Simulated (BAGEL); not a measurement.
# CH3BClFO (methoxychlorofluoroborane): a chain of runs

We compute the energy (HF/6-31G*), then a single-point energy (NEVPT2(2,2)/6-31G*) of CH3BClFO (methoxychlorofluoroborane). 

Program for the calculation: BAGEL 1.2.2.

1 further run of the same task is left out (set aside as unsound or not needed).

## Step 1: Starting point

CH3BClFO has 8 atoms, charge 0, and is taken as a singlet. As SMILES, `COB(F)Cl`. The B3–Cl5 distance was set to 2.383 Å, away from the relaxed value.

Bond lengths: C1–O2 1.414 Å, O2–B3 1.333 Å, B3–F4 1.320 Å, C1–H6 1.091 Å, C1–H7 1.090 Å, C1–H8 1.091 Å. Angles: C1–O2–B3 126.0°, O2–B3–F4 118.3°, O2–C1–H6 108.6°, O2–C1–H7 108.2°, O2–C1–H8 111.7°, H6–C1–H7 109.1°, H6–C1–H8 109.5°, H7–C1–H8 109.7°. A long bond or contact: B3–Cl5 2.383 Å.

## Step 2: A single-point energy at HF/6-31G(d) (density fitting with svp-jkfit, spherical functions) (run 1)

File input.json:

```json
{ "bagel": [

{
  "title": "molecule",
  "basis": "6-31gs.json",
  "df_basis": "svp-jkfit",
  "angstrom": true,
  "geometry": [
    { "atom": "C", "xyz": [       0.668790,      -1.017668,       0.667080 ] },
    { "atom": "O", "xyz": [      -0.115510,      -1.256768,      -0.485020 ] },
    { "atom": "B", "xyz": [      -0.775610,      -0.337368,      -1.188920 ] },
    { "atom": "F", "xyz": [      -1.459810,      -0.732168,      -2.246320 ] },
    { "atom": "Cl", "xyz": [      -0.801800,       1.985600,      -0.658500 ] },
    { "atom": "H", "xyz": [       1.707390,      -1.261068,       0.438480 ] },
    { "atom": "H", "xyz": [       0.315690,      -1.675068,       1.462180 ] },
    { "atom": "H", "xyz": [       0.600490,       0.021432,       0.992480 ] }
  ]
},

{
  "title": "hf"
},

{
  "title": "print",
  "file": "orbitals.molden",
  "orbitals": true
}

]}
```

The basis set 6-31G* is read from a file made from the Basis Set Exchange's data (not shown).

Run with:

```console
BAGEL_NUM_THREADS=1 BAGEL input.json > input.out
```

Log:

```text
* using 1 threads per process

  ===============================================================
  ===============================================================

  *** Geometry ***

  { "atom" : "C", "xyz" : [      1.263830,     -1.923114,      1.260599 ] },
  { "atom" : "O", "xyz" : [     -0.218282,     -2.374947,     -0.916555 ] },
  { "atom" : "B", "xyz" : [     -1.465690,     -0.637533,     -2.246733 ] },
  { "atom" : "F", "xyz" : [     -2.758641,     -1.383597,     -4.244930 ] },
  { "atom" : "Cl", "xyz" : [     -1.515182,      3.752240,     -1.244385 ] },
  { "atom" : "H", "xyz" : [      3.226499,     -2.383073,      0.828607 ] },
  { "atom" : "H", "xyz" : [      0.596568,     -3.165420,      2.763120 ] },
  { "atom" : "H", "xyz" : [      1.134762,      0.040501,      1.875515 ] },

  Number of auxiliary basis functions:      486

  Since a DF basis is specified, we compute 2- and 3-index integrals:
    o Being stored without compression. Storage requirement is 0.025 GB

  Number of basis functions:       80
  Number of electrons      :       48

    * METHOD: MOLECULE                             0.21

  *** RHF ***

  === Nuclear Repulsion ===
   192.9886783138

      * DIIS with orbital gradients will be used.

  === RHF iteration (6-31gs.json) ===
      0       -697.96409261          0.02005848           0.06
      1       -698.09684552          0.01285769           0.07
      2       -698.15821486          0.00132500           0.06
      3       -698.15939759          0.00034898           0.06
      4       -698.15950035          0.00011783           0.07
      5       -698.15951469          0.00004249           0.06
      6       -698.15951729          0.00001961           0.06
      7       -698.15951782          0.00000434           0.06
      8       -698.15951784          0.00000089           0.06
      9       -698.15951784          0.00000034           0.07
     10       -698.15951784          0.00000014           0.06
     11       -698.15951784          0.00000005           0.07
     12       -698.15951784          0.00000002           0.06
     13       -698.15951784          0.00000001           0.06
    * SCF iteration converged.

    * Permanent dipole moment:
           (   -0.688063,     1.253437,    -0.658774) a.u.

    * METHOD: HF                                   1.03

    * METHOD: PRINT                                0.01

  ===============================================================
```

Wall time 1.4 s (1 thread of Arm Neoverse V2, shared host); peak memory 0.15 GiB.

## Step 3: A single-point energy at NEVPT2(2,2)/6-31G(d) (density fitting with svp-jkfit, spherical functions) (run 2)

Edit input.json of step 2 so:

```diff
@@ -24,2 +24,13 @@
 {
+  "title": "nevpt2",
+  "nstate": 1,
+  "nact": 2,
+  "nclosed": 23,
+  "active": [22, 25],
+  "maxiter": 200,
+  "natocc": true,
+  "ncore": 9
+},
+
+{
   "title": "print",
```

The basis set 6-31G* is read from a file made from the Basis Set Exchange's data (not shown).

Run with:

```console
BAGEL_NUM_THREADS=1 BAGEL input.json > input.out
```

Log:

```text
* using 1 threads per process

  ===============================================================
  ===============================================================

  *** Geometry ***

  { "atom" : "C", "xyz" : [      1.263830,     -1.923114,      1.260599 ] },
  { "atom" : "O", "xyz" : [     -0.218282,     -2.374947,     -0.916555 ] },
  { "atom" : "B", "xyz" : [     -1.465690,     -0.637533,     -2.246733 ] },
  { "atom" : "F", "xyz" : [     -2.758641,     -1.383597,     -4.244930 ] },
  { "atom" : "Cl", "xyz" : [     -1.515182,      3.752240,     -1.244385 ] },
  { "atom" : "H", "xyz" : [      3.226499,     -2.383073,      0.828607 ] },
  { "atom" : "H", "xyz" : [      0.596568,     -3.165420,      2.763120 ] },
  { "atom" : "H", "xyz" : [      1.134762,      0.040501,      1.875515 ] },

  Number of auxiliary basis functions:      486

  Since a DF basis is specified, we compute 2- and 3-index integrals:
    o Being stored without compression. Storage requirement is 0.025 GB

  Number of basis functions:       80
  Number of electrons      :       48

    * METHOD: MOLECULE                             0.22

  *** RHF ***

  === Nuclear Repulsion ===
   192.9886783138

      * DIIS with orbital gradients will be used.

  === RHF iteration (6-31gs.json) ===
      0       -697.96409261          0.02005848           0.06
      1       -698.09684552          0.01285769           0.06
      2       -698.15821486          0.00132500           0.07
      3       -698.15939759          0.00034898           0.06
      4       -698.15950035          0.00011783           0.06
      5       -698.15951469          0.00004249           0.07
      6       -698.15951729          0.00001961           0.06
      7       -698.15951782          0.00000434           0.06
      8       -698.15951784          0.00000089           0.06
      9       -698.15951784          0.00000034           0.06
     10       -698.15951784          0.00000014           0.07
     11       -698.15951784          0.00000005           0.06
     12       -698.15951784          0.00000002           0.06
     13       -698.15951784          0.00000001           0.07
    * SCF iteration converged.

    * Permanent dipole moment:
           (   -0.688063,     1.253437,    -0.658774) a.u.

    * METHOD: HF                                   1.02

    * freezing 9 orbitals
  ---------------------------
      CASSCF calculation
  ---------------------------

    ==== Active orbitals : =====
         Orbital 22
         Orbital 25
    ============================

    * nstate   :      1
    * nclosed  :     23
    * nact     :      2
    * nvirt    :     55
  === CASSCF iteration (6-31gs.json) ===

    * Using the second-order algorithm

      0  0      -698.17101615     1.86e-03      0.03

      1  0      -698.17997116     7.39e-04      0.39

      2  0      -698.18108319     4.03e-04      0.40

      3  0      -698.18113924     1.44e-04      0.47

      4  0      -698.18114412     4.70e-05      0.40

      5  0      -698.18114461     1.51e-05      0.40

      6  0      -698.18114466     4.83e-06      0.40

      7  0      -698.18114467     1.54e-06      0.40

      8  0      -698.18114467     4.92e-07      0.41

      9  0      -698.18114467     1.57e-07      0.38

     10  0      -698.18114467     5.01e-08      0.36

     11  0      -698.18114467     1.60e-08      0.33

     12  0      -698.18114467     5.10e-09      0.31

    * Second-order optimization converged. *

     guess   0:   closed 1.                   open ..

  === FCI iteration ===

      0  0      -698.15731396     6.66e-02      0.00
      1  0      -698.17954217     1.31e-02      0.00
      2  0 *    -698.18114467     1.01e-15      0.00

     * ci vector, state   0, <S^2> = 0.0000
       2.     0.9839519319
       .2    -0.1784337293

  === DF-NEVPT2 calculation ===

    * 3-index integral transformation done
    * assembly done

      NEVPT2 correlation energy:   -0.6539343107      0.16

          (+0)     -0.5645494584
          (+0)'    -0.0230887842
          (+1)     -0.0241443473
          (+1)'    -0.0000000000
          (+2)     -0.0008720028
          (-1)     -0.0373277770
          (-1)'     0.0000000000
          (-2)     -0.0039519411

      NEVPT2 total energy:       -698.8350789806

    * METHOD: NEVPT2                               5.12

    * METHOD: PRINT                                0.01

  ===============================================================
```

Wall time 6.6 s (1 thread of Arm Neoverse V2, shared host); peak memory 0.15 GiB.

## Step 4: Outcome

```
                               quantity          value
         run 1, HF/6-31G*: total energy  -698.15952 Eh
        run 1, HF/6-31G*: dipole moment         4.00 D
          run 1, HF/6-31G*: HOMO energy      -11.75 eV
          run 1, HF/6-31G*: LUMO energy        2.11 eV
        run 1, HF/6-31G*: HOMO–LUMO gap       13.86 eV
run 2, NEVPT2(2,2)/6-31G*: total energy  -698.83508 Eh
```
